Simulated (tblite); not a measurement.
**GFN2-xTB run of C2H6O2Se (SMILES C[Se]C(O)O)**

Aim: the energy difference between two shapes of C2H6O2Se at GFN2-xTB, from 2 runs. The job is set up through a Python script.

Program for the calculation: tblite 0.8.0.

16 further runs of the same task are left out: 16 set aside as unsound or not needed.

**1. The molecule**

The species is C2H6O2Se (11 atoms), meant as a singlet with charge 0. SMILES: `C[Se]C(O)O`. Geometry: optimised at GFN2-xTB. This is one conformer, not always the lowest.

Bond lengths: C1–Se2 1.951 Å, Se2–C3 1.996 Å, C3–O4 1.385 Å, C3–O5 1.372 Å, C1–H6 1.086 Å, C1–H7 1.087 Å, C1–H8 1.085 Å, C3–H9 1.099 Å, O4–H10 0.965 Å, O5–H11 0.968 Å. Some angles: C1–Se2–C3 96.6°, Se2–C3–O4 104.8°, Se2–C3–O5 111.1°, O4–C3–O5 113.7°, Se2–C1–H6 107.3°, Se2–C1–H7 109.2°, Se2–C1–H8 108.5°, Se2–C3–H9 107.9°, O4–C3–H9 112.4°, O5–C3–H9 106.9°.

**2. Vibrational wavenumbers at GFN2-xTB**

The input, start.xyz:

```xyz
11

C     -1.396890     0.441847     1.243302
Se     0.544594     0.622553     1.183035
C      0.767360     0.060411    -0.719290
O      0.200756    -1.201544    -0.784449
O      2.087049     0.091235    -1.091668
H     -1.712399     0.680955     2.254483
H     -1.842151     1.137747     0.536247
H     -1.655402    -0.583146     0.996597
H      0.240394     0.789836    -1.350735
H      0.250381    -1.546405    -1.684758
H      2.581806    -0.550488    -0.562364
```

The input, xtb_job.py:

```python
import json
import numpy as np
from tblite.interface import Calculator
from tblite.interface import symbols_to_numbers
from ase.data import atomic_masses

symbols = list(map(str, np.loadtxt("start.xyz", skiprows=2, usecols=0, dtype=str, ndmin=1)))
numbers = np.array(symbols_to_numbers(symbols))
positions = np.loadtxt("start.xyz", skiprows=2, usecols=(1, 2, 3), ndmin=2) / 0.529177210903

calculator = Calculator("GFN2-xTB", numbers, positions, charge=0, uhf=0)
calculator.set("verbosity", 0)
calculator.set("accuracy", 0.01)
sp = calculator.singlepoint()
h = 0.005  # bohr
n = positions.size
H, D = np.zeros((n, n)), np.zeros((n, 3))
for a in range(n):
    g, d = [], []
    for sign in (1, -1):
        x = positions.ravel().copy()
        x[a] += sign * h
        calculator.update(x.reshape(-1, 3))
        y = calculator.singlepoint()
        g.append(y.get('gradient').ravel())
        d.append(y.get('dipole'))
    H[a], D[a] = (g[0] - g[1]) / (2 * h), (d[0] - d[1]) / (2 * h)
mass = np.repeat(atomic_masses[numbers], 3)
H = (H + H.T) / 2 / np.sqrt(np.outer(mass, mass))
# project out translations and rotations
com = positions - atomic_masses[numbers] @ positions / atomic_masses[numbers].sum()
T = [np.tile(v, len(numbers)) for v in np.eye(3)] + [np.cross(com, v).ravel() for v in np.eye(3)]
U, sv, _ = np.linalg.svd((np.array(T) * np.sqrt(mass)).T)
Q = U[:, (sv > 1e-3 * sv.max()).sum():]
w, V = np.linalg.eigh(Q.T @ H @ Q)
freq = np.sign(w) * np.sqrt(np.abs(w)) * 5140.487
inten = (((Q @ V).T / np.sqrt(mass)) @ D) ** 2
inten = inten.sum(axis=1) * 974.88
print(f"E = {sp.get('energy'):.8f} Eh, max gradient {np.abs(sp.get('gradient')).max():.2e} Eh/bohr")
print("mode   frequency/cm^-1   IR/(km/mol)")
for i, (v, s) in enumerate(zip(freq, inten), 1):
    print(f"{i:4d} {v:14.2f} {s:14.3f}")
zpe = freq[freq > 0].sum() / 2 / 219474.63
print(f"imaginary modes: {(freq < -10).sum()}, zero-point energy {zpe:.6f} Eh = {zpe * 2625.4996:.4f} kJ/mol")
out = {k: np.asarray(sp.get(k)).tolist() for k in ("energy", "gradient", "charges", "dipole", "orbital-energies", "orbital-occupations")}
out.update(symbols=symbols, positions=(positions * 0.529177210903).tolist(), frequencies=freq.tolist(), intensities=inten.tolist(), zpe=zpe)
json.dump(out, open("results.json", "w"))
```

Command:

```sh
$ python xtb_job.py
```

Log:

```text
E = -18.63269180 Eh, max gradient 2.38e-05 Eh/bohr
mode   frequency/cm^-1   IR/(km/mol)
   1          50.35          2.511
   2         123.93          0.492
   3         155.39          2.411
   4         258.15        139.104
   5         279.83          3.322
   6         282.88          2.377
   7         440.21        149.969
   8         545.56        125.384
   9         576.39          7.544
  10         580.95         37.759
  11         879.18         23.748
  12         891.10          8.178
  13        1017.02        221.548
  14        1089.65         78.667
  15        1125.57        161.896
  16        1181.21         10.401
  17        1262.37        213.941
  18        1277.42         12.457
  19        1326.80        102.632
  20        1426.96          5.037
  21        1428.51          6.284
  22        2874.38         44.347
  23        3004.53          9.996
  24        3031.10          6.129
  25        3040.31          5.895
  26        3480.20         22.804
  27        3496.92          5.862
imaginary modes: 0, zero-point energy 0.080025 Eh = 210.1054 kJ/mol
```

Wall time 1.3 s (1 thread of Intel Xeon at 2.50GHz (Skylake/Cascade Lake), shared host).

**3. The distorted shape: energy and gradient at GFN2-xTB**

The input, xtb_job.py:

```python
"""GFN2-xTB energy and gradient"""
import json
import numpy as np
from tblite.interface import Calculator

symbols = ["C", "Se", "C", "O", "O", "H", "H", "H", "H", "H", "H"]
numbers = np.array([6, 34, 6, 8, 8, 1, 1, 1, 1, 1, 1])
positions = np.array([  # bohr
    [-2.664527, 0.944835, 2.894367],
    [0.895717, 1.732095, 2.496013],
    [1.470963, 0.182170, -1.452255],
    [0.193130, -2.109123, -1.607779],
    [4.036833, -0.037795, -1.907490],
    [-3.169273, 1.504383, 4.810549],
    [-3.793827, 2.018388, 1.550772],
    [-2.959891, -1.071692, 2.645490],
    [0.767040, 1.548631, -2.832510],
    [0.245664, -2.656766, -3.344815],
    [4.726772, -1.151977, -0.638727],
])

calculator = Calculator("GFN2-xTB", numbers, positions, charge=0, uhf=0)
calculator.set("verbosity", 0)
calculator.set("accuracy", 0.1)
calculator.add("spin-polarization", 1.0)
res = calculator.singlepoint()

print(f"E(total): {res.get('energy'):.8f} Eh")
eps = np.atleast_2d(res.get("orbital-energies")) * 27.211386
occ = np.atleast_2d(res.get("orbital-occupations"))
filled = occ.sum(axis=0) if eps.shape[0] == 1 else occ[0]
homo = np.nonzero(filled > 0.5)[0].max()
print("  MO   occupation   energy/eV")
for i in range(max(0, homo - 4), min(eps.shape[1], homo + 5)):
    print(f"{i + 1:4d} {filled[i]:10.4f} {eps[0, i]:12.4f}")
mu = res.get("dipole") * 2.541746
print(f"Dipole moment: {np.linalg.norm(mu):.4f} D, components " + " ".join(f"{c:.4f}" for c in mu))
q = res.get("charges")
g = res.get("gradient")
print("atom     charge      dE/dx        dE/dy        dE/dz   (Eh/bohr)")
for i, s in enumerate(symbols):
    print(f"{s:<2}{i + 1:<3} {q[i]:9.4f} {g[i, 0]:12.7f} {g[i, 1]:12.7f} {g[i, 2]:12.7f}")
print(f"gradient norm {np.linalg.norm(g):.6f} Eh/bohr")
out = {k: np.asarray(res.get(k)).tolist() for k in ("energy", "gradient", "charges", "dipole", "orbital-energies", "orbital-occupations")}
out.update(symbols=symbols, positions=(positions * 0.529177210903).tolist())
json.dump(out, open("results.json", "w"))
```

Command:

```sh
$ python xtb_job.py
```

Log:

```text
E(total): -18.61898226 Eh
  MO   occupation   energy/eV
  12     1.0000     -12.9662
  13     1.0000     -12.5096
  14     1.0000     -12.2720
  15     1.0000     -11.1862
  16     1.0000      -9.8337
  17     0.0000      -7.1617
  18     0.0000      -4.6288
  19     0.0000      -0.1480
  20     0.0000       0.8522
Dipole moment: 2.6644 D, components -1.7232 -1.5873 -1.2689
atom     charge      dE/dx        dE/dy        dE/dz   (Eh/bohr)
C 1     -0.0594    0.0041193   -0.0001245   -0.0011673
Se2     -0.2126   -0.0056889    0.0143917    0.0363314
C 3      0.2388   -0.0078007   -0.0008461   -0.0122517
O 4     -0.4273   -0.0033347   -0.0108118   -0.0082306
O 5     -0.4096    0.0143543   -0.0032364   -0.0106008
H 6      0.0620   -0.0003742    0.0008642    0.0009466
H 7      0.0570   -0.0016626    0.0005318    0.0000579
H 8      0.0690   -0.0008416   -0.0004580    0.0004419
H 9      0.0464    0.0031042   -0.0050227   -0.0061820
H 10     0.3126    0.0011715    0.0023538   -0.0005782
H 11     0.3232   -0.0030466    0.0023580    0.0012326
gradient norm 0.049161 Eh/bohr
```

Run time: 0.37 s. Hardware: 1 thread of Intel Xeon at 2.50GHz (Skylake/Cascade Lake), shared host.

**4. Summary of results**

Level: GFN2-xTB.

| quantity | value |
| --- | --- |
| first shape: total energy | -18.63269 Eh |
| first shape: dipole moment | 2.98 D |
| first shape: HOMO energy | -9.86 eV |
| first shape: LUMO energy | -5.89 eV |
| first shape: HOMO–LUMO gap | 3.97 eV |
| first shape: largest force on an atom | 0.001 eV/Å |
| first shape: lowest harmonic wavenumber | 50 cm⁻¹ |
| first shape: highest harmonic wavenumber | 3497 cm⁻¹ |
| first shape: zero-point energy | 210.1 kJ/mol |
| distorted shape: total energy | -18.61898 Eh |
| distorted shape: dipole moment | 2.66 D |
| distorted shape: HOMO energy | -9.83 eV |
| distorted shape: LUMO energy | -7.16 eV |
| distorted shape: HOMO–LUMO gap | 2.67 eV |
| distorted shape: largest force on an atom | 2.031 eV/Å |
| energy change with the atoms displaced | 0.373 eV |

What this shows: With the atoms displaced the energy rises by 0.37 eV (8.6 kcal/mol). All 27 modes (first shape) are real, so the shape is a minimum at this level. Mulliken charges (distorted shape) run from -0.43 on O4 to +0.32 on H11.
